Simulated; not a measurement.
**AsNH2 (singlet): inputs that go wrong at a displaced geometry (v1)**

2 inputs are run for AsNH2 (singlet) as typed; the log has to tell whether the result can be used and what must change.

Computed with an electronic-structure code, Gaussian basis. Level: the settings change from run to run.

18 further runs of the same task are left out: 1 for a mislabelled method, 5 that didn't finish, 12 set aside as unsound or not needed.

## 1. The system

The geometry is a PBE0/def2-TZVP stationary point (not a proven minimum) with its atoms shifted at random (size 0.040 Å). No spin-orbit coupling is included. 

4 atoms, charge 0, spin multiplicity 1.

Atoms are counted from 1 here; the program's logs count them from 0.

Bond lengths: N1–As2 1.649 Å, As2–H3 1.502 Å, As2–H4 1.527 Å. Angles: N1–As2–H3 131.1°, N1–As2–H4 127.7°, H3–As2–H4 101.2°.

## 2. Input 1

Contents of in.yaml:

```yaml
crystal:
  periodic: [false, false, false]
  atoms:
    - {symbol: N, position_ang: [0.000781, 0.013038, 1.416216]}
    - {symbol: As, position_ang: [-0.000052, -0.003105, -0.232639]}
    - {symbol: H, position_ang: [0.047912, -1.144148, -1.208853]}
    - {symbol: H, position_ang: [-0.054865, 1.193744, -1.179050]}
basis:
  gaussian: {orbitals: cc-pVDZ}
correlation: {method: fic_mrcisd_q, electrons: valence, active_space: {window: {electrons: 2, orbitals: 2}, states: [{multiplicity: 1, weights: [1, 1]}], root: 2}}
```

The run is started by

```sh
dft run in.yaml --threads 1 --pin off --events-out ev --progress --plain --max-ram 2393MiB
```

Standard output:

```text
Error: the active space averages no state 2, counted from zero
```

Wall time 0.03 s (1 thread of Arm Neoverse V1, shared host).

What is wrong: The run was refused. The root asked for lies beyond the states averaged. Cure: average more states or name a lower root.

## 3. Input 2

Contents of in.yaml:

```yaml
crystal:
  periodic: [false, false, false]
  atoms:
    - {symbol: N, position_ang: [0.000781, 0.013038, 1.416216]}
    - {symbol: As, position_ang: [-0.000052, -0.003105, -0.232639]}
    - {symbol: H, position_ang: [0.047912, -1.144148, -1.208853]}
    - {symbol: H, position_ang: [-0.054865, 1.193744, -1.179050]}
basis:
  gaussian: {orbitals: cc-pVDZ}
magnetization: {spin_polarized: false}
correlation: {method: full_ci, electrons: outside_noble_gas}
accuracy: high
scf: {omitted_lower_state_checks: [cluster_reference]}
```

The command is unchanged.

Standard output:

```text
Error: YAML parse error: error: line 11 column 23: unknown variant `full_ci`, expected one of mp2, rpa, ccsd, ccsd_t, bccd, bccd_t, ccsdt, ccsdt_q, ccsdt_q_b, ccsdtq, fci, sc_nevpt2, fic_nevpt4_sd, fic_mrcisd_q, fic_mrcisd_q_relaxed
  --> <input>:11:23
   |
 9 |   gaussian: {orbitals: cc-pVDZ}
10 | magnetization: {spin_polarized: false}
11 | correlation: {method: full_ci, electrons: outside_noble_gas}
   |                       ^ unknown variant `full_ci`, expected one of mp2, rpa, ccsd, ccsd_t, bccd, bccd_t, ccsdt, ccsdt_q, ccsdt_q_b, ccsdtq, fci, sc_nevpt2, fic_nevpt4_sd, fic_mrcisd_q, fic_mrcisd_q_relaxed
12 | accuracy: high
13 | scf: {omitted_lower_state_checks: [cluster_reference]}
   |
```

Run time: 0.03 s. Hardware: 1 thread of Arm Neoverse V1, shared host.

**Diagnosis.** The run was refused. The method's name isn't one that the program knows. To mend it, name one from the list in the message.

## 4. Summary

```csv
input,level,ended,cause,time
1,"MRCISD+Q(2,2)/cc-pVDZ",refused,the root asked for lies beyond the states averaged,0.03 s
2,'full_ci'/cc-pVDZ,refused,the method's name isn't one that the program knows,0.03 s
```

2 refused.
